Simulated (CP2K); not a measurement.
# PM6 run of [GeF3]− (SMILES [F][Ge-]([F])[F])

What is the vertical singlet–triplet gap of [GeF3]− at PM6? 

The calculation is run with CP2K 2026.2.

## Step 1: Starting point

[GeF3]−: 4 atoms, total charge -1, spin state singlet. SMILES: `[F][Ge-]([F])[F]`. Geometry: a GFN2-xTB relaxation, a rough one for these elements and not checked as a minimum.

Bond lengths: Ge1–F2 2.015 Å, Ge1–F3 2.020 Å, Ge1–F4 2.021 Å. Angles: F2–Ge1–F3 101.7°, F2–Ge1–F4 101.8°, F3–Ge1–F4 102.5°.

## Step 2: The energy at PM6

Contents of molecule.xyz:

```xyz
4

Ge    -0.007690     0.004630     0.667770
F      1.806220    -0.034700    -0.209550
F     -0.868040     1.590930    -0.240550
F     -0.930480    -1.560860    -0.217670
```

Contents of calc.inp:

```
&GLOBAL
 PROJECT_NAME calc
 RUN_TYPE ENERGY
 PRINT_LEVEL MEDIUM
&END

&FORCE_EVAL
 METHOD Quickstep
 &DFT
  CHARGE -1
  ! Quickstep
  &QS
   METHOD PM6
   EPS_DEFAULT 1.0E-10
   &SE
    &COULOMB
     CUTOFF [angstrom] 50
     RC_RANGE [angstrom] 0
    &END
    &EXCHANGE
     CUTOFF [angstrom] 50
     RC_RANGE [angstrom] 0
    &END
   &END
  &END
  ! cluster boundary conditions
  &POISSON
   PERIODIC NONE
   POISSON_SOLVER ANALYTIC
  &END
  &SCF
   SCF_GUESS ATOMIC
   EPS_SCF 1.0E-06
   MAX_SCF 30
   &OT
    MINIMIZER CG
    PRECONDITIONER FULL_ALL
   &END
   &OUTER_SCF
    EPS_SCF 1.0E-06
    MAX_SCF 8
   &END
  &END
  ! extra output
  &PRINT
   &MOMENTS
    PERIODIC F
    REFERENCE COM
    MAX_MOMENT 1
   &END
   &MO_CUBES
    NLUMO 5
    NHOMO -1
    WRITE_CUBE F
   &END
   &HIRSHFELD OFF
   &END
  &END
 &END
 &SUBSYS
  ! box in angstrom
  &CELL
   ABC 14.7 15.2 12.9
   PERIODIC NONE
  &END
  &TOPOLOGY
   COORD_FILE_NAME molecule.xyz
   COORD_FILE_FORMAT XYZ
   &CENTER_COORDINATES
   &END
  &END
 &END
&END
```

The run is started by

```sh
$ OMP_NUM_THREADS=1 cp2k.psmp -i calc.inp -o calc.out
```

The program printed:

```text
CP2K| version string:                                       CP2K version 2026.2
[...]
 GLOBAL| Method name                                                        CP2K
[...]
 GLOBAL| Run type                                                         ENERGY
[...]
                             - Atoms:                                          4
[...]
                             - Spherical basis functions:                     16
[...]
 Number of electrons:                                                         26
[...]
     1 OT CG       0.15E+00    0.0     0.32545982       -53.0092943838 -5.30E+01
[...]
     4 OT CG       0.47E+00    0.0     0.00000016       -55.0562991496 -7.32E-11
  *** SCF run converged in     4 steps ***
  Core-core repulsion energy [eV]:                           1114.04308873331956
  Core Hamiltonian energy [eV]:                             -2622.59700035116657
  Two-electron integral energy [eV]:                           20.79164347212665
  Electronic energy [eV]:                                   -2612.20117861510289
  Total energy [eV]:                                        -1498.15808988178355
  Atomic reference energy [eV]:                              1487.48388161447156
  Heat of formation [kcal/mol]:                              -246.15310981866594
[...]
 SE_DIPOLE| Moment [Debye]          0.02823773      -0.03651361      -4.66698278
 SE_DIPOLE| Derivative [a.u.]       0.00000000       0.00000000       0.00000000
 *** WARNING in qs_scf_post_se.F:140 :: Printing of MO cube files not ***
 *** implemented for Semi-Empirical method.                           ***
 ENERGY| Total FORCE_EVAL ( QS ) energy [hartree]            -55.056299149622930
[...]
```

Run time: 1.4 s. Hardware: 1 thread of Intel Xeon Platinum 8488C (Sapphire Rapids), shared host; peak memory 0.19 GiB.

## Step 3: The triplet

molecule.xyz is that of step 2.

Contents of job.inp:

```
&GLOBAL
 PROJECT job
 RUN_TYPE ENERGY
 PRINT_LEVEL MEDIUM
&END GLOBAL

&FORCE_EVAL
 METHOD QUICKSTEP
 &DFT
  CHARGE -1
  MULTIPLICITY 3
  SPIN_POLARIZED T
  ! Quickstep
  &QS
   METHOD PM6
   EPS_DEFAULT 1.0E-10
   &SE
    &COULOMB
     CUTOFF [angstrom] 50
     RC_RANGE [angstrom] 0
    &END COULOMB
    &EXCHANGE
     CUTOFF [angstrom] 50
     RC_RANGE [angstrom] 0
    &END EXCHANGE
   &END SE
  &END QS
  ! cluster boundary conditions
  &POISSON
   PERIODIC NONE
   POISSON_SOLVER ANALYTIC
  &END POISSON
  &SCF
   SCF_GUESS ATOMIC
   EPS_SCF 1.0E-06
   MAX_SCF 50
   &OT ON
    MINIMIZER CG
    PRECONDITIONER FULL_SINGLE_INVERSE
   &END OT
   &OUTER_SCF
    EPS_SCF 1.0E-06
    MAX_SCF 5
   &END OUTER_SCF
  &END SCF
  &PRINT
   &MOMENTS
    PERIODIC F
    REFERENCE COM
    MAX_MOMENT 1
   &END MOMENTS
   &MO_CUBES
    NLUMO 1
    NHOMO -1
    WRITE_CUBE F
   &END MO_CUBES
   &HIRSHFELD OFF
   &END HIRSHFELD
  &END PRINT
 &END DFT
 ! structure
 &SUBSYS
  ! vacuum box
  &CELL
   ABC [angstrom] 14.7 15.2 12.9
   PERIODIC NONE
  &END CELL
  &TOPOLOGY
   COORD_FILE_NAME molecule.xyz
   COORD_FILE_FORMAT XYZ
   &CENTER_COORDINATES
   &END CENTER_COORDINATES
  &END TOPOLOGY
 &END SUBSYS
&END FORCE_EVAL
```

The run is started by

```sh
$ OMP_NUM_THREADS=1 cp2k.psmp job.inp > job.out
```

The program printed:

```text
CP2K| version string:                                       CP2K version 2026.2
[...]
 GLOBAL| Method name                                                        CP2K
[...]
 GLOBAL| Run type                                                         ENERGY
[...]
                             - Atoms:                                          4
[...]
                             - Spherical basis functions:                     16
[...]
 Number of electrons:                                                         14
[...]
     1 OT CG       0.80E-01    0.0     0.14682232       -53.2251011894 -5.32E+01
[...]
    21 OT CG       0.31E+00    0.0     0.00000091       -54.8967744820 -7.29E-11
  *** SCF run converged in    21 steps ***
  Core-core repulsion energy [eV]:                           1114.04308873331956
  Core Hamiltonian energy [eV]:                             -2588.19193473869109
  Two-electron integral energy [eV]:                          -39.33671382446230
  Electronic energy [eV]:                                   -2607.86029165092214
  Total energy [eV]:                                        -1493.81720291760257
  Atomic reference energy [eV]:                              1487.48388161447156
  Heat of formation [kcal/mol]:                              -146.04987041714486
[...]
 SE_DIPOLE| Moment [Debye]         -0.04895897      -0.05355104      -5.37972189
 SE_DIPOLE| Derivative [a.u.]       0.00000000       0.00000000       0.00000000
 *** WARNING in qs_scf_post_se.F:140 :: Printing of MO cube files not ***
 *** implemented for Semi-Empirical method.                           ***
 ENERGY| Total FORCE_EVAL ( QS ) energy [hartree]            -54.896774482040286
[...]
```

Run time: 2.5 s. Hardware: 1 thread of Intel Xeon Platinum 8488C (Sapphire Rapids), shared host; peak memory 0.19 GiB.

## Step 4: Outcome

Level: PM6.

| quantity | value |
| --- | --- |
| singlet: total energy | -55.05630 Eh |
| singlet: heat of formation | -246.2 kcal/mol |
| triplet: total energy | -54.89677 Eh |
| triplet: heat of formation | -146.0 kcal/mol |
| vertical energy of the triplet above the singlet | 4.341 eV |

In words: At this shape the triplet lies 4.34 eV (100 kcal/mol) above the singlet. For an anion a state so high probably lies above electron detachment. Mulliken charges (singlet) run from -0.67 on F4 to +1.00 on Ge1.
